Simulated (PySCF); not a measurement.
# HF/3-21G run of H2 (hydrogen)

Aim: the vertical electron affinity of H2 (hydrogen) at HF/3-21G, from 2 runs. Input form: a Python script.

Program for the calculation: PySCF 2.14.0.

3 further runs of the same task are left out: 3 set aside as unsound or not needed.

### 1 The structure to begin with

H2: 2 atoms, total charge 0, spin state singlet. SMILES: `[H][H]`. The coordinates come from a PBE0-D4/def2-TZVP relaxation.

Bond lengths: H1–H2 0.746 Å.

### 2 The energy at HF/3-21G

File calc.py:

```python
# [H][H]
from pyscf import gto, scf

molecule = gto.Mole()
molecule.atom = '''
H        0.319300      -0.099200       0.165500
H       -0.319300       0.099200      -0.165500
'''
molecule.charge = 0
molecule.verbose = 3
molecule.max_memory = 1860
molecule.basis = '3-21g'
molecule.build()

mf = scf.RHF(molecule)
mf.conv_tol = 1e-10
mf.kernel()
if not mf.converged:
    mf = mf.newton().run(mf.mo_coeff, mf.mo_occ)

etot = mf.e_tot
print('Final energy', etot)
```

On the command line:

```
$ OMP_NUM_THREADS=1 python calc.py
```

The log of the run:

```text
converged SCF energy = -1.12286737233294
Final energy -1.1228673723329448
```

Wall time 0.62 s (1 thread of Arm Neoverse V1, shared host); peak memory 0.1 GiB.

### 3 The doublet anion

File input.py:

```python
from pyscf import gto, scf

mol = gto.Mole()
mol.atom = '''
H      0.603390    -0.187461     0.312750
H     -0.603390     0.187461    -0.312750
'''
mol.max_memory = 1860
mol.spin = 1
mol.basis = '3-21g'
mol.unit = 'bohr'
mol.charge = -1
mol.verbose = 3
mol.build()

calc0 = scf.UHF(mol)
calc0.conv_tol = 1e-10
calc0.kernel()
if not calc0.converged:
    calc0 = calc0.newton().run(calc0.mo_coeff, calc0.mo_occ)

etot = calc0.e_tot
print(f'total energy: {etot:.8f} hartree')
```

On the command line:

```
$ OMP_NUM_THREADS=1 python input.py
```

The log of the run:

```text
converged SCF energy = -0.867053140849183  <S^2> = 0.75022817  2S+1 = 2.0002282
total energy: -0.86705314 hartree
```

Run time: 0.62 s. Hardware: 1 thread of Arm Neoverse V1, shared host; peak memory 0.099 GiB.

### 4 Results

At HF/3-21G:

```
                                         quantity        value
                         singlet H2: total energy  -1.12287 Eh
                        singlet H2: dipole moment       0.00 D
                          singlet H2: HOMO energy    -16.08 eV
                          singlet H2: LUMO energy      7.14 eV
                        singlet H2: HOMO–LUMO gap     23.21 eV
                      doublet anion: total energy  -0.86705 Eh
doublet anion: HOMO energy (highest over α and β)      6.78 eV
 doublet anion: LUMO energy (lowest over α and β)     17.93 eV
                              doublet anion: ⟨S²⟩        0.750
vertical electron affinity (to the doublet anion)    -6.961 eV
```

What this shows: The anion lies 6.96 eV (672 kJ/mol) above the neutral: the electron isn't bound at this level, and such a value depends on the basis. Without diffuse functions anions come out too high. Hartree–Fock misses the correlation that binds many anions. The HOMO (doublet anion) lies at positive energy, 6.78 eV: the electron is unbound at this level or held by a compact basis; values depend on the basis.
